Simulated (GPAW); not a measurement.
# GaF (F-43m) in GPAW: settings compared, part 2 of 2

GPAW 26.7.0. Earlier steps stand in the parts before.

### 5 Relaxation of cell and atoms, revPBE+D3(op)

Input file run.py:

```python
from ase.calculators.mixing import SumCalculator
from ase.filters import FrechetCellFilter
from ase.io import read, write
from ase.optimize import BFGS
from dftd3.ase import DFTD3
from gpaw import GPAW, PW

atoms = read('POSCAR')

calc = GPAW(mode=PW(800),
            xc='revPBE',
            kpts={'size': (8, 8, 8), 'gamma': True},
            occupations={'name': 'fermi-dirac', 'width': 0.05},
            nbands=13,
            convergence={'density': 1e-05, 'forces': 0.0001},
            maxiter=150,
            txt='gpaw.txt')
atoms.calc = SumCalculator([calc, DFTD3(method='revpbe', damping='d3op')])
opt = BFGS(FrechetCellFilter(atoms), trajectory='relax.traj', logfile='-')
done = opt.run(fmax=0.02, steps=60)
calc.write('gs.gpw')
write('result.traj', atoms)
print('Converged:', done)
print('Cell:', atoms.cell.cellpar().round(4))
print('Volume:', round(atoms.get_volume(), 4))
print(atoms.get_scaled_positions().round(5))
```

Input file POSCAR:

```
GaF
1.0
    0.0000000000      2.8462400000      2.8462400000
    2.8462400000      0.0000000000      2.8462400000
    2.8462400000      2.8462400000      0.0000000000
Ga F
1 1
Direct
    0.2500000000      0.2500000000      0.2500000000
    0.0000000000      0.0000000000      0.0000000000
```

Potentials or basis: the program's PAW data sets (release 1.2.1) made for this functional, pw.

On the command line:

```sh
OMP_NUM_THREADS=1 python run.py
```

gpaw.txt:

```text
__  _  _
 | _ |_)|_||  |
 |__||  | ||/\| - 26.7.0

Input parameters:
  mode=PW(ecut=800.0),
  convergence={'density': 1e-05, 'forces': 0.0001},
  kpts=MonkhorstPack(size=(8, 8, 8), gamma=True),
  maxiter=150,
  nbands=13,
  occupations=Occupations(name='fermi-dirac', width=0.05),
  xc=XC(name='revPBE')

Diagonalizing LCAO Hamiltonian
Converting LCAO to pw mode

           Ga

       F

Atoms  # Å, Bohr magnetons
|   | symbol |        x |        y |        z |    initial magnetic moments |
|---|--------|----------|----------|----------|-----------------------------|
[... 1248 lines left out ...]
|---|--------|----------|----------|----------|-----------------------------|
| 0 |     Ga | 1.450777 | 1.450777 | 1.450777 | ( 0.0000,  0.0000,  0.0000) |
| 1 |      F | 0.000000 | 0.000000 | 0.000000 | ( 0.0000,  0.0000,  0.0000) |

Unit cell  # Å
| periodic |         x |        y |        z |  lengths |    angles |
|----------|-----------|----------|----------|----------|-----------|
|      yes | -0.000000 | 2.901554 | 2.901554 | 4.103416 | 60.000000 |
|      yes |  2.901554 | 0.000000 | 2.901554 | 4.103416 | 60.000000 |
|      yes |  2.901554 | 2.901554 | 0.000000 | 4.103416 | 60.000000 |

Number of symmetries: 24
Symmetry operations  # r_c * U_cc + t_c -> r_c
|    | kind |            matrix            |
|----|------|------------------------------|
|  0 |  E   |  1, 0, 0,  0, 1, 0,  0, 0, 1 |
|  1 |  σ   |  1, 0, 0,  0, 0, 1,  0, 1, 0 |
|  2 |  σ   |  1, 0,-1,  0, 1,-1,  0, 0,-1 |
|  3 |  C3  |  1, 0,-1,  0, 0,-1,  0, 1,-1 |
|  4 |  C3  |  1,-1, 0,  0,-1, 1,  0,-1, 0 |
|  5 |  σ   |  1,-1, 0,  0,-1, 0,  0,-1, 1 |
|  6 |  σ   |  0, 1, 0,  1, 0, 0,  0, 0, 1 |
|  7 |  C3  |  0, 1, 0,  0, 0, 1,  1, 0, 0 |
|  8 |  C2  |  0, 1,-1,  1, 0,-1,  0, 0,-1 |
[... 196 lines left out ...]
Gap: 2.567 eV
Transition (v -> c):
  (s=0, k=16, n=4, [0.50, 0.25, -0.25]) -> (s=0, k=24, n=5, [0.50, 0.50, 0.00])
Direct/indirect transitions are different
Direct gap: 2.581 eV
Transition at: (s=0, k=24, n=4, [0.50, 0.50, 0.00])

Stress tensor  # eV/Ang^3
|        x |         y |         z |
|----------|-----------|-----------|
| 0.006084 |  0.000000 |  0.000000 |
| 0.000000 |  0.006084 | -0.000000 |
| 0.000000 | -0.000000 |  0.006084 |

Forces  # eV/Ang
|        x |        y |        z |
|----------|----------|----------|
| -0.00000 | -0.00000 | -0.00000 |  # Ga   0
|  0.00000 |  0.00000 |  0.00000 |  # F    1

# Writing to gs.gpw (mode='')
```

stdout:

```text
Step          Energy          fmax
BFGS:    0       -7.625594        0.821235
BFGS:    1       -7.656153        0.680442
BFGS:    2       -7.675656        0.432285
BFGS:    3       -7.690386        0.171378
BFGS:    4       -7.687489        0.142137
BFGS:    5       -7.690523        0.015917
Converged: True
Cell: [ 4.1034  4.1034  4.1034 60.     60.     60.    ]
Volume: 48.8564
[[0.25 0.25 0.25]
 [0.   0.   0.  ]]
```

Run time: 81 s. Hardware: 1 thread of Arm Neoverse V2, shared host; peak memory 0.27 GiB.

Results:

| Quantity | Value |
| --- | --- |
| Free energy | -7.6905 eV |
| Relaxed volume | 24.43 Å³/atom |
| Relaxed cell | a = 4.103 Å, b = 4.103 Å, c = 4.103 Å, α = 60.00°, β = 60.00°, γ = 60.00° |
| Space group after relaxing (to 0.05 Å) | F-43m (No. 216) |
| Energy gained by relaxing | 32.5 meV/atom |
| Ionic steps | 6 |
| Pressure after relaxing | -0.1 GPa |
| Band gap on the k mesh | 2.57 eV, indirect (least direct gap 2.58 eV) |
| Dispersion energy per atom | -0.301 eV |

The path:
```
step  energy change (eV)  largest force (eV/Å)  pressure (GPa)  volume (Å³)
   1              0.0000                0.0000            5.71        46.12
   2             -0.0306                0.0000            4.65        46.93
   3             -0.0501                0.0000           -2.71        51.10
   4             -0.0648                0.0000           -1.11        49.44
   5             -0.0619                0.0000            0.94        48.38
   6             -0.0649                0.0000           -0.10        48.86
```

Final structure:
```
Ga F
1.0
     0.00000    2.90155    2.90155
     2.90155    0.00000    2.90155
     2.90155    2.90155    0.00000
Ga F
1 1
Direct
  0.25000 0.25000 0.25000
  0.00000 0.00000 0.00000
```

Caveat: the data sets keep Ga 3d, Li 1s and Be 1s frozen, and some such compounds lay over 1.5 % in volume off other programs; the real-space grid changes only in steps as the cell moves. A k mesh can miss the band edges.

### 6 The runs side by side

| level | gap on the mesh (eV) | pressure (GPa) | relaxed volume (Å³/atom) |
| --- | --- | --- | --- |
| revPBE | 2.40 | 0.0 | 23.38 |
| revPBE+D3 | 2.64 | 0.0 | 24.92 |
| revPBE+D3(BJ) | 2.57 | -0.1 | 24.48 |
| revPBE+D3(op) | 2.57 | -0.1 | 24.43 |

Alike in all rows: task relaxation of cell and atoms; potentials or basis the program's PAW data sets (release 1.2.1) made for this functional, pw; no spin polarisation; cell relaxed; k mesh 8 × 8 × 8; cutoff (eV) 800; smearing fermi-dirac 0.05 eV.

Caveats: the data sets keep Ga 3d, Li 1s and Be 1s frozen, and some such compounds lay over 1.5 % in volume off other programs; the real-space grid changes only in steps as the cell moves.

Absolute energies hang on the potentials; compare differences alone.
